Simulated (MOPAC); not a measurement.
**C2H7Cl2NSi2 (SMILES C=CN([SiH2]Cl)[SiH2]Cl): MNDO**

Aim: the vertical ionisation energy of C2H7Cl2NSi2 at MNDO, from 2 runs. 

The results are computed with MOPAC 23.2.5.

4 further runs of the same task are left out: 1 that didn't finish, 3 set aside as unsound or not needed.

## 1. The structure to begin with

C2H7Cl2NSi2: 14 atoms, total charge 0, spin state singlet. As SMILES, `C=CN([SiH2]Cl)[SiH2]Cl`. The shape was relaxed beforehand at MNDO. This is one conformer, not always the lowest.

Bond lengths: C1–C2 1.346 Å, C2–N3 1.413 Å, N3–Si4 1.717 Å, Si4–Cl5 2.125 Å, N3–Si6 1.717 Å, Si6–Cl7 2.125 Å, C1–H8 1.089 Å, C1–H9 1.089 Å, C2–H10 1.102 Å, Si4–H11 1.372 Å, Si4–H12 1.374 Å, Si6–H13 1.374 Å, Si6–H14 1.372 Å. Some angles: C1–C2–N3 124.7°, C2–N3–Si4 116.4°, C2–N3–Si6 116.3°, Si4–N3–Si6 127.1°, N3–Si4–Cl5 106.6°, N3–Si6–Cl7 106.5°, C1–C2–H10 120.7°, N3–C2–H10 114.6°, C2–C1–H8 121.3°, C2–C1–H9 125.0°.

## 2. The harmonic vibrations at MNDO

Input file mol.mop:

```
MNDO FORCE THERMO(298,398,100) THREADS=1 AUX(PRECISION=6)
C2H7Cl2NSi2 charge 0
C=CN([SiH2]Cl)[SiH2]Cl
C     -0.839210 +1    -2.002979 +1     0.547091 +1
C      0.238599 +1    -1.229865 +1     0.317045 +1
N      0.186622 +1     0.136925 +1    -0.038676 +1
Si     0.146579 +1     0.487686 +1    -1.719307 +1
Cl    -1.895451 +1     0.777450 +1    -2.231211 +1
Si     0.267320 +1     1.264294 +1     1.254229 +1
Cl     2.329734 +1     1.653379 +1     1.589548 +1
H     -0.735394 +1    -3.052867 +1     0.818201 +1
H     -1.872640 +1    -1.666729 +1     0.485214 +1
H      1.256230 +1    -1.643865 +1     0.399799 +1
H      0.605128 +1    -0.543231 +1    -2.499704 +1
H      0.763033 +1     1.692628 +1    -1.954511 +1
H     -0.280178 +1     2.460022 +1     0.857842 +1
H     -0.233024 +1     0.775671 +1     2.434460 +1
```

The run is started by

```console
mopac mol.mop
```

mol.out:

```text
MOPAC v23.2.5
MNDO CALCULATION RESULTS
[...]
           Empirical Formula: C2 H7 N Si2 Cl2  =    14 atoms
      MOLECULAR POINT GROUP   :   C1
[...]
 DIPOLE           X         Y         Z       TOTAL
 POINT-CHG.    -0.842    -0.892    -0.004     1.227
 HYBRID        -0.300    -0.466    -0.002     0.554
 SUM           -1.142    -1.358    -0.006     1.775
          GRADIENT NORM =   0.00930
[...]
          ZERO POINT ENERGY      57.747 KCAL/MOL
[...]
 FREQUENCY            27.40         C  1 -- C  2         +11.3% (999.0%)      0.0%
[...]
 FREQUENCY            32.55         C  2 -- Si 4         +11.7% (976.4%)     21.1%
[...]
 FREQUENCY          2376.39         Si 4 -- H 11         +50.8% ( 71.0%)     99.7%
[...]
 FREQUENCY          3328.74         C  2 -- H 10         +94.2% ( 99.0%)    100.0%
[...]
 FREQUENCY          3400.74         C  1 -- H  8         +52.4% ( 74.2%)     98.0%
[...]
 FREQUENCY          3432.50         C  1 -- H  9         +53.5% ( 72.5%)     96.5%
[...]
   TEMP. (K)   PARTITION FUNCTION   H.O.F.    ENTHALPY  HEAT CAPACITY ENTROPY
                                   KCAL/MOL   CAL/MOLE    CAL/K/MOL  CAL/K/MOL
 298.00  VIB.     0.5222D+04                  4452.2936    27.4522    31.9522
         ROT.     0.1037D+07                   888.2803     2.9808    30.5064
         INT.     0.5413D+10                  5340.5739    30.4330    62.4586
         TRA.     0.2184D+28                  1480.4672     4.9680    41.3351
         TOT.                     -113.014    6821.0411    35.4010   103.7937
 298.00  VIB.     0.5222D+04                  4452.2936    27.4522    31.9522
         ROT.     0.1037D+07                   888.2803     2.9808    30.5064
[...]
           FORCE CONSTANT IN CARTESIAN COORDINATES (Millidynes/A)
    ATOM   CHEMICAL       X               Y               Z
   NUMBER   SYMBOL  FORCE CONSTANT  FORCE CONSTANT  FORCE CONSTANT
      1       C       14.816187        9.944065        2.266982
      2       C       15.205455       10.638143        2.720793
      3       N        5.200726        7.976961        7.718593
      4      Si        4.896162        4.957115        6.271102
      5      Cl        1.224505        1.512592        0.319918
      6      Si        4.601777        5.254413        6.276709
      7      Cl        2.025113        0.710379        0.321878
      8       H        2.413185        4.881199        0.377884
      9       H        2.739129        4.567646        0.384637
     10       H        2.353120        4.849315        0.387199
[...]
 * JOB ENDED NORMALLY *
[...]
```

Wall time 0.37 s (1 thread of Arm Neoverse N1, shared host).

## 3. The doublet cation: a single-point energy at MNDO

Input file run.mop:

```
MNDO DOUBLET CHARGE=1 DISP 1SCF AUX(PRECISION=9) THREADS=1


C     -0.839210 +1    -2.002979 +1     0.547091 +1
C      0.238599 +1    -1.229865 +1     0.317045 +1
N      0.186622 +1     0.136925 +1    -0.038676 +1
Si     0.146579 +1     0.487686 +1    -1.719307 +1
Cl    -1.895451 +1     0.777450 +1    -2.231211 +1
Si     0.267320 +1     1.264294 +1     1.254229 +1
Cl     2.329734 +1     1.653379 +1     1.589548 +1
H     -0.735394 +1    -3.052867 +1     0.818201 +1
H     -1.872640 +1    -1.666729 +1     0.485214 +1
H      1.256230 +1    -1.643865 +1     0.399799 +1
H      0.605128 +1    -0.543231 +1    -2.499704 +1
H      0.763033 +1     1.692628 +1    -1.954511 +1
H     -0.280178 +1     2.460022 +1     0.857842 +1
H     -0.233024 +1     0.775671 +1     2.434460 +1
```

The run is started by

```console
mopac run.mop
```

run.out:

```text
MOPAC v23.2.5
MNDO CALCULATION RESULTS
[...]
           Empirical Formula: C2 H7 N Si2 Cl2  =    14 atoms
      MOLECULAR POINT GROUP   :   C1
[...]
     SCF FIELD WAS ACHIEVED
[...]
                              SUM =        112.97789 KCAL/MOL = FINAL HEAT OF FORMATION
          TOTAL ENERGY            =      -1441.37768 EV
          ELECTRONIC ENERGY       =      -5013.61136 EV
          CORE-CORE REPULSION     =       3572.23368 EV
          COSMO AREA              =        188.49 SQUARE ANGSTROMS
          COSMO VOLUME            =        201.81 CUBIC ANGSTROMS
          IONIZATION POTENTIAL    =         15.795100 EV
          ALPHA SOMO LUMO (EV)    =        -15.796 -7.284
          BETA  SOMO LUMO (EV)    =        -15.795 -9.267
          NO. OF ALPHA ELECTRONS  =         21
          NO. OF BETA  ELECTRONS  =         20
          MOLECULAR WEIGHT        =        172.1610         POINT GROUP:  C1
[...]
                             CARTESIAN COORDINATES
   1    C       -0.839210000    -2.002979000     0.547091000
   2    C        0.238599000    -1.229865000     0.317045000
   3    N        0.186622000     0.136925000    -0.038676000
   4   Si        0.146579000     0.487686000    -1.719307000
   5   Cl       -1.895451000     0.777450000    -2.231211000
   6   Si        0.267320000     1.264294000     1.254229000
   7   Cl        2.329734000     1.653379000     1.589548000
   8    H       -0.735394000    -3.052867000     0.818201000
   9    H       -1.872640000    -1.666729000     0.485214000
  10    H        1.256230000    -1.643865000     0.399799000
  11    H        0.605128000    -0.543231000    -2.499704000
  12    H        0.763033000     1.692628000    -1.954511000
  13    H       -0.280178000     2.460022000     0.857842000
[...]
              NET ATOMIC CHARGES AND DIPOLE CONTRIBUTIONS
  ATOM NO.   TYPE          CHARGE      No. of ELECS.   s-Pop       p-Pop
    1          C           0.172334        3.8277     1.27045     2.55722
    2          C           0.333940        3.6661     1.24389     2.42217
    3          N          -0.984237        5.9842     1.62659     4.35765
    4         Si           1.612569        2.3874     1.01433     1.37310
    5         Cl          -0.484665        7.4847     1.98842     5.49624
    6         Si           1.610916        2.3891     1.01331     1.37577
    7         Cl          -0.475807        7.4758     1.98844     5.48737
    8          H           0.124895        0.8751     0.87511
    9          H           0.128774        0.8712     0.87123
   10          H           0.120452        0.8795     0.87955
   11          H          -0.301532        1.3015     1.30153
   12          H          -0.274903        1.2749     1.27490
[...]
 DIPOLE           X         Y         Z       TOTAL
 POINT-CHG.    -1.556    -8.662     2.300     9.096
 HYBRID         0.016    -0.722     0.195     0.748
 SUM           -1.539    -9.384     2.496     9.831
[...]
                    (S**2)  =    0.753318
[...]
 * JOB ENDED NORMALLY *
[...]
```

It took 0.04 s on 1 thread of Arm Neoverse N1, shared host.

## 4. Results

Level: MNDO.

| quantity | value |
| --- | --- |
| run 2, MNDO: heat of formation | -113.0 kcal/mol |
| run 2, MNDO: lowest harmonic wavenumber | 27 cm⁻¹ |
| run 2, MNDO: highest harmonic wavenumber | 3432 cm⁻¹ |
| run 2, MNDO: zero-point energy | 241.6 kJ/mol |
| doublet cation: total energy | -52.96965 Eh |
| doublet cation: HOMO energy (over α and β) | -15.79 eV |
| doublet cation: LUMO energy (over α and β) | -9.27 eV |
| doublet cation: heat of formation | 113.0 kcal/mol |
| doublet cation: ⟨S²⟩ | 0.753 |
| vertical ionisation energy (to the doublet cation) | 9.800 eV |

**Reading.** The vertical ionisation energy comes to 9.80 eV (226 kcal/mol). All 36 modes (run 2, MNDO) are real, though the softest (27 cm⁻¹) is within numerical noise.
